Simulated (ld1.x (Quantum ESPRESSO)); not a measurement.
# A TM potential for Rb, from input to tests

Do these settings give a usable potential? It is generated, then checked for transferability, scattering, ghosts and hardness.

Method: ld1.x (Quantum ESPRESSO) 7.5, PBE, scalar-relativistic.

### Step 1. Settings

The settings as typed:

```json
{
 "element": "rubidium (Rb, Z = 37)",
 "type": "norm-conserving Troullier–Martins (Kleinman–Bylander form)",
 "frozen core": "[Kr]",
 "valence charge": "1",
 "reference configuration": "5s1 5p0",
 "partial waves": "5s (bound): rc 3.05 bohr; 5p (bound, empty): rc 3.10 bohr; 4f channel at 0.35 Ry: rc 3.05 bohr; 4d channel at 0.15 Ry: rc 2.95 bohr",
 "local potential": "the d channel",
 "core correction": "a·sin(br)/r model core, default radius (core density twice the valence density)"
}
```

The outer shells as boxes (Hund's rule for the drawing; the calculation is spin-unpolarised):

```
[Kr] core
5s [↑ ]
5p [  ][  ][  ]
```

The nodes and maxima of the atom's own shells, from an earlier all-electron run, set the scale for the radii.

All-electron outer shells of the reference configuration (PBE, scalar-relativistic, ld1.x):

```tsv
shell	level (eV)	outermost node (bohr)	outermost maximum (bohr)
4s	-31.89	0.62	1.25
4p	-15.96	0.64	1.42
5s	-2.23	1.79	4.38
5p	-0.75	2.21	6.21
```

### Step 2. Generation

Rb.in reads:

```
 &input
   title='Rb', zed=37., rel=1, dft='PBE', iswitch=3,
   config='[Kr] 4d-2 4f-2 5s1 5p0',
   nld=4, rlderiv=3.35, eminld=-2.0, emaxld=5.0, deld=0.02
 /
 &inputp
   pseudotype=2, tm=.true., lloc=2,
   nlcc=.true.,
   file_pseudopw='Rb.UPF', file_wfcaegen='ae.wfc', file_wfcncgen='nc.wfc', file_beta='beta', file_chi='chi'
 /
4
5S  1  0   1.00   0.00  3.05  3.05  0.0
5P  2  1   0.00   0.00  3.10  3.10  0.0
4F  4  3  -2.00   0.35  3.05  3.05  0.0
4D  3  2  -2.00   0.15  2.95  2.95  0.0
 &test
   configts(1)='5s1 5p0'
 /
```

On the command line:

```sh
$ ld1.x < Rb.in > Rb.out
```

Output in Rb.out (without the banner and most projector matrices):

```text
     Program LD1 v.7.5
     --------------------------- All-electron run ----------------------------

     Rb
     scalar relativistic calculation

     atomic number is 37.00
     dft =PBE   lsd =0 sic =0 latt =0  beta=0.20 tr2=1.0E-14
     Exchange-correlation= PBE
                           (   1   4   3   4   0   0   0)
     mesh =1219 r(mesh) = 100.89517 a.u. xmin = -7.00 dx = 0.01250
     1 Ry =  13.60569312 eV, c = 137.03599908

     n l     nl                  e(Ry)          e(Ha)          e(eV)
     1 0     1S 1( 2.00)     -1104.9653      -552.4827    -15033.8190
     2 0     2S 1( 2.00)      -147.6027       -73.8014     -2008.2376
     2 1     2P 1( 6.00)      -130.8456       -65.4228     -1780.2446
     3 0     3S 1( 2.00)       -21.9027       -10.9513      -298.0010
     3 1     3P 1( 6.00)       -16.5281        -8.2640      -224.8757
     4 0     4S 1( 2.00)        -2.3441        -1.1720       -31.8931
     4 1     4P 1( 6.00)        -1.1733        -0.5867       -15.9639
     3 2     3D 1(10.00)        -7.6412        -3.8206      -103.9637
     5 0     5S 1( 1.00)        -0.1640        -0.0820        -2.2314
     5 1     5P 1( 0.00)        -0.0550        -0.0275        -0.7488

     final scf error:  3.4E-15 reached in  35 iterations

     Etot =   -5962.397269 Ry,   -2981.198635 Ha,  -81122.547526 eV

     Ekin =    6106.474080 Ry,    3053.237040 Ha,   83082.812402 eV
     Encl =  -14369.272565 Ry,   -7184.636283 Ha, -195503.912926 eV
     Eh   =    2501.730071 Ry,    1250.865036 Ha,   34037.771627 eV
     Exc  =    -201.328856 Ry,    -100.664428 Ha,   -2739.218628 eV

     normalization and overlap integrals

     s(1S/1S) =  1.000000  <r> =   0.0403  <r2> =    0.0022  r(max) =   0.0264
     s(2S/2S) =  1.000000  <r> =   0.1778  <r2> =    0.0373  r(max) =   0.1498
     s(2P/2P) =  1.000000  <r> =   0.1551  <r2> =    0.0294  r(max) =   0.1196
     s(3S/3S) =  1.000000  <r> =   0.5106  <r2> =    0.2994  r(max) =   0.4500
     s(3P/3P) =  1.000000  <r> =   0.5188  <r2> =    0.3145  r(max) =   0.4444
     s(4S/4S) =  1.000000  <r> =   1.4556  <r2> =    2.4173  r(max) =   1.2543
     s(4P/4P) =  1.000000  <r> =   1.7265  <r2> =    3.4651  r(max) =   1.4213
     s(3D/3D) =  1.000000  <r> =   0.5253  <r2> =    0.3382  r(max) =   0.3922
     s(5S/5S) =  1.000000  <r> =   5.2464  <r2> =   31.6785  r(max) =   4.3780
     s(5P/5P) =  1.000000  <r> =   7.6044  <r2> =   66.9191  r(max) =   6.2126

     ------------------------ End of All-electron run ------------------------

     --------------------- Generating NC pseudopotential ---------------------

      Generating local pot.: lloc=2, matching radius rcloc =   2.9500

      Computing core charge for nlcc:

       r > 3.33 : true rho core
       r < 3.33 : rho core = a sin(br)/r    a=   0.27  b=   0.83

      Integrated core pseudo-charge :   1.33

      Wfc   5S  rcut= 3.047  Using Troullier-Martins method

      Wfc   5P  rcut= 3.124  Using Troullier-Martins method

      Wfc   4F  rcut= 3.047  Using Troullier-Martins method

     ------------------- End of pseudopotential generation -------------------

     [... the all-electron block is printed once more ...]


     Computing logarithmic derivative in   3.34629
     Computing logarithmic derivative in   3.34629
     Computing the partial wave expansion
     R is outside the sphere for l=    0 j= 0.00
     R is outside the sphere for l=    1 j= 0.00
       no projector for channel:   2
     R is outside the sphere for l=    3 j= 0.00

     ---------------------- Testing the pseudopotential ----------------------

     Rb
     scalar relativistic calculation

     atomic number is 37.00   valence charge is  1.00
     dft =PBE   lsd =0 sic =0 latt =0  beta=0.20 tr2=1.0E-14
     mesh =1219 r(mesh) = 100.89517 xmin = -7.00 dx = 0.01250

     n l     nl             e AE (Ry)        e PS (Ry)    De AE-PS (Ry)
     1 0     5S   1( 1.00)       -0.16400       -0.16400       -0.00000
     2 1     5P   1( 0.00)       -0.05503       -0.05503       -0.00000

     eps = 4.5E-16  iter =  3

     Etot =   -5962.397269 Ry,   -2981.198635 Ha,  -81122.547526 eV
     Etotps =    -0.791574 Ry,      -0.395787 Ha,     -10.769906 eV

     Ekin =       0.093509 Ry,       0.046755 Ha,       1.272256 eV
     Encl =      -0.498309 Ry,      -0.249154 Ha,      -6.779833 eV
     Ehrt =       0.172029 Ry,       0.086014 Ha,       2.340571 eV
     Ecxc =      -0.702340 Ry,      -0.351170 Ha,      -9.555823 eV
     (Ecc =      -0.486945 Ry,      -0.243472 Ha,      -6.625221 eV)
     Epseu=       0.143537 Ry,       0.071769 Ha,       1.952922 eV

     ---------------------- End of pseudopotential test ----------------------
```

Wall time 1.9 s (1 thread of AMD EPYC 9R45, shared host). (Generation and the later configuration tests together.)

All-electron and pseudo partial waves u(r) = r·R(r), from the program's wave files:

| r (bohr) | 5p AE | 5p PS | 5s AE | 5s PS |
| --- | --- | --- | --- | --- |
| 0.155 | -0.0215 | 0.0098 | -0.0580 | 0.0170 |
| 0.310 | 0.0649 | 0.0360 | 0.0975 | 0.0337 |
| 0.465 | 0.0604 | 0.0704 | 0.0928 | 0.0495 |
| 0.620 | 0.0045 | 0.1024 | -0.0117 | 0.0641 |
| 0.775 | -0.0558 | 0.1229 | -0.1151 | 0.0772 |
| 0.930 | -0.1014 | 0.1279 | -0.1793 | 0.0889 |
| 1.085 | -0.1280 | 0.1196 | -0.2006 | 0.0993 |
| 1.240 | -0.1372 | 0.1035 | -0.1869 | 0.1089 |
| 1.395 | -0.1323 | 0.0856 | -0.1486 | 0.1183 |
| 1.550 | -0.1170 | 0.0701 | -0.0952 | 0.1285 |
| 1.705 | -0.0946 | 0.0588 | -0.0341 | 0.1405 |
| 1.860 | -0.0676 | 0.0521 | 0.0292 | 0.1556 |
| 2.015 | -0.0379 | 0.0499 | 0.0912 | 0.1747 |
| 2.170 | -0.0071 | 0.0523 | 0.1496 | 0.1986 |
| 2.325 | 0.0240 | 0.0595 | 0.2031 | 0.2277 |
| 2.480 | 0.0545 | 0.0722 | 0.2513 | 0.2609 |
| 2.635 | 0.0842 | 0.0907 | 0.2938 | 0.2964 |
| 2.790 | 0.1126 | 0.1140 | 0.3309 | 0.3312 |
| 2.945 | 0.1397 | 0.1398 | 0.3627 | 0.3627 |
| 3.100 | 0.1653 | 0.1653 | 0.3897 | 0.3897 |
| 3.255 | 0.1893 | 0.1893 | 0.4121 | 0.4121 |
| 3.410 | 0.2119 | 0.2119 | 0.4303 | 0.4303 |
| 3.565 | 0.2329 | 0.2329 | 0.4448 | 0.4448 |
| 3.720 | 0.2524 | 0.2524 | 0.4561 | 0.4561 |
| 3.875 | 0.2706 | 0.2706 | 0.4643 | 0.4643 |
| 4.030 | 0.2874 | 0.2874 | 0.4700 | 0.4700 |

### Step 3. Testing the new file in other configurations

Rb.test.in reads:

```
 &input
   title='Rb', zed=37., rel=1, dft='PBE', iswitch=2,
   config='[Kr] 4d-2 4f-2 5s1 5p0'
 /
 &test
   file_pseudo='Rb.UPF', nconf=3,
   configts(1)='5s1 5p0',
   configts(2)='5s0.5 5p0',
   configts(3)='5s0 5p1'
 /
```

On the command line:

```sh
$ ld1.x < Rb.test.in > Rb.test.out
```

Rb.test.out, the pseudopotential blocks (excerpt; [...] marks lines left out):

```text
     ---------------------- Testing the pseudopotential ----------------------

     Rb
     scalar relativistic calculation

     atomic number is 37.00   valence charge is  1.00
     dft =PBE   lsd =0 sic =0 latt =0  beta=0.20 tr2=1.0E-14
     mesh =1219 r(mesh) = 100.89517 xmin = -7.00 dx = 0.01250

     n l     nl             e AE (Ry)        e PS (Ry)    De AE-PS (Ry)
     1 0     5S   1( 1.00)       -0.16400       -0.16400       -0.00000
     2 1     5P   1( 0.00)       -0.05503       -0.05503       -0.00000

     eps = 1.6E-15  iter =  3

     Etot =   -5962.397269 Ry,   -2981.198635 Ha,  -81122.547526 eV
     Etotps =    -0.791574 Ry,      -0.395787 Ha,     -10.769907 eV

     Ekin =       0.093509 Ry,       0.046755 Ha,       1.272256 eV
     Encl =      -0.498309 Ry,      -0.249154 Ha,      -6.779833 eV
     Ehrt =       0.172029 Ry,       0.086014 Ha,       2.340571 eV
     Ecxc =      -0.702340 Ry,      -0.351170 Ha,      -9.555823 eV
     (Ecc =      -0.486945 Ry,      -0.243472 Ha,      -6.625221 eV)
     Epseu=       0.143537 Ry,       0.071769 Ha,       1.952923 eV

     ---------------------- End of pseudopotential test ----------------------

     ---------------------- Testing the pseudopotential ----------------------

     Rb
     [...]
     n l     nl             e AE (Ry)        e PS (Ry)    De AE-PS (Ry)
     1 0     5S   1( 0.50)       -0.30291       -0.30243       -0.00048
     2 1     5P   1( 0.00)       -0.16522       -0.16404       -0.00119

     eps = 3.6E-17  iter =  6

     Etot =   -5962.281266 Ry,   -2981.140633 Ha,  -81120.969215 eV
     Etotps =    -0.675643 Ry,      -0.337822 Ha,      -9.192593 eV
     dEtot_ae =       0.116004 Ry
     dEtot_ps =       0.115930 Ry,   Delta E=       0.000073 Ry

     [...]
     ---------------------- End of pseudopotential test ----------------------

     ---------------------- Testing the pseudopotential ----------------------

     Rb
     [...]
     n l     nl             e AE (Ry)        e PS (Ry)    De AE-PS (Ry)
     1 0     5S   1( 0.00)       -0.21400       -0.21504        0.00104
     2 1     5P   1( 1.00)       -0.09887       -0.09954        0.00067

     eps = 2.7E-15  iter = 12

     Etot =   -5962.285541 Ry,   -2981.142770 Ha,  -81121.027377 eV
     Etotps =    -0.679727 Ry,      -0.339864 Ha,      -9.248161 eV
     dEtot_ae =       0.111729 Ry
     dEtot_ps =       0.111846 Ry,   Delta E=      -0.000117 Ry

     [...]
     ---------------------- End of pseudopotential test ----------------------
```

The tests as a table, with energies relative to 5s1 5p0.

```csv
valence configuration,charge,ΔE all-electron (eV),error AE − PS (meV)
5s0.5 5p0,+0.5,1.578,+1.0
5s0 5p1,0,1.520,-1.6
```

### Step 4. Logarithmic derivatives

Taken from the files of the generation run. The phase is arctan(r·u′/u) with u = r·R, unwrapped, with energies in Ry. A pole is an energy at which the radial function vanishes at the test radius. The pseudo phase is shifted by a multiple of π to meet the all-electron one at the reference energy. Levels narrower than the energy grid can be missing from the poles. The last column is the largest difference on the grid between −1 and +1 Ry.

| channel | radius (bohr) | reference (Ry) | poles AE | poles PS | window around the reference with phases within 0.05 rad (Ry) | largest difference near zero (rad) |
| --- | --- | --- | --- | --- | --- | --- |
| s | 3.35 | -0.16 | 1.92 | -1.26, 1.60, 4.88 | -1.1 to 1.6 | 0.024 |
| p | 3.35 | -0.06 | -1.06, 2.80 | -0.11 | -0.1 to 0.2 | 3.092 |
| d | 3.35 | 0.15 | 0.77, 4.48 | 0.78, 4.68 | below 1.9 | 0.004 |
| f | 3.35 | 0.35 | 2.50 | 2.58 | below 3.2 | 0.001 |

Phases (rad) along the scan:

| E (Ry) | p AE | p PS | d AE | d PS |
| --- | --- | --- | --- | --- |
| -2.00 | 1.314 | 1.362 | 1.360 | 1.360 |
| -1.52 | 1.180 | 1.338 | 1.328 | 1.328 |
| -1.04 | -1.603 | 1.304 | 1.275 | 1.276 |
| -0.56 | -1.812 | 1.255 | 1.162 | 1.163 |
| -0.08 | -1.950 | -1.947 | 0.665 | 0.666 |
| 0.40 | -2.264 | -2.111 | -1.270 | -1.268 |
| 0.88 | -3.454 | -2.458 | -1.617 | -1.613 |
| 1.36 | -4.327 | -3.315 | -1.779 | -1.768 |
| 1.84 | -4.552 | -4.080 | -2.037 | -1.991 |
| 2.32 | -4.651 | -4.375 | -3.180 | -2.867 |
| 2.80 | -4.713 | -4.507 | -4.307 | -4.210 |
| 3.28 | -4.763 | -4.582 | -4.539 | -4.502 |
| 3.76 | -4.813 | -4.631 | -4.633 | -4.610 |
| 4.24 | -4.880 | -4.666 | -4.690 | -4.671 |
| 4.72 | -5.002 | -4.695 | -4.733 | -4.715 |

### Step 5. Plane-wave convergence, by spherical Bessel functions

A separate test, outside the generator: the pseudo-atom's Hamiltonian at the reference potential is diagonalised in spherical Bessel functions j_l(qr) that vanish at 20 bohr, with q² up to the cutoff.

All-electron valence levels (Ry): 5s -0.1640, 5p -0.0550. The lowest levels of each channel (Ry) by cutoff; the last column sums, over occupied levels, occupation times the distance from the level at 400 Ry. A positive value at high cutoff is not a bound level.

| cutoff (Ry) | s #1 | s #2 | p #1 | p #2 | f #1 | d #1 | Σ f·Δε (mRy) |
| --- | --- | --- | --- | --- | --- | --- | --- |
| 6 | -0.9226 | -0.1615 | -0.0557 | 0.0540 | 0.0811 | 0.0090 | 2.6 |
| 8 | -1.2140 | -0.1636 | -0.0563 | 0.0533 | 0.0811 | 0.0062 | 0.5 |
| 10 | -1.2678 | -0.1636 | -0.0570 | 0.0522 | 0.0811 | 0.0048 | 0.4 |
| 12 | -1.2797 | -0.1637 | -0.0581 | 0.0489 | 0.0811 | 0.0040 | 0.3 |
| 400 | -1.2813 | -0.1641 | -0.1192 | -0.0546 | 0.0811 | 0.0035 | 0.0 |

The sum stays within 10 mRy from 6 Ry or less and within 1 mRy from 8 Ry. The sum leaves out empty levels, which can need more. Ghost test: ghost states, bound below the all-electron valence or empty levels of the same l: s at -17.4 eV, p at -1.62 eV.

### Step 6. Summary of results

| quantity | value |
| --- | --- |
| cutoffs for 10 and 1 mRy, occupied levels | 6 Ry or less and 8 Ry |
| bound ghosts | s at -17.43 eV, p at -1.62 eV |
| largest test error (AE − PS) | -1.6 meV, for 5s0 5p1 |
| largest phase difference near zero energy, channels read | 3.092 rad |

In words: A bound ghost (s, p) makes it unfit for use: electrons can fall into a state that the atom doesn't have. By total energies transferability is very good: the largest error is 1.6 meV on 1.5 eV, for 5s0 5p1. Atomic tests can pass in spite of a ghost, since they solve only for the levels asked. By its cutoff, 6 Ry or less for the looser tolerance, it is soft on the atom at that tolerance. That counts occupied waves only; other projectors can need more. Near zero energy the largest phase difference among the channels read is 3.09 rad, in the p channel. A step near π is an extra or missing state, not a misfit of shape. The pseudo curves have poles with no partner nearby in the atom's: s at -1.26 Ry, p at -0.11 Ry.
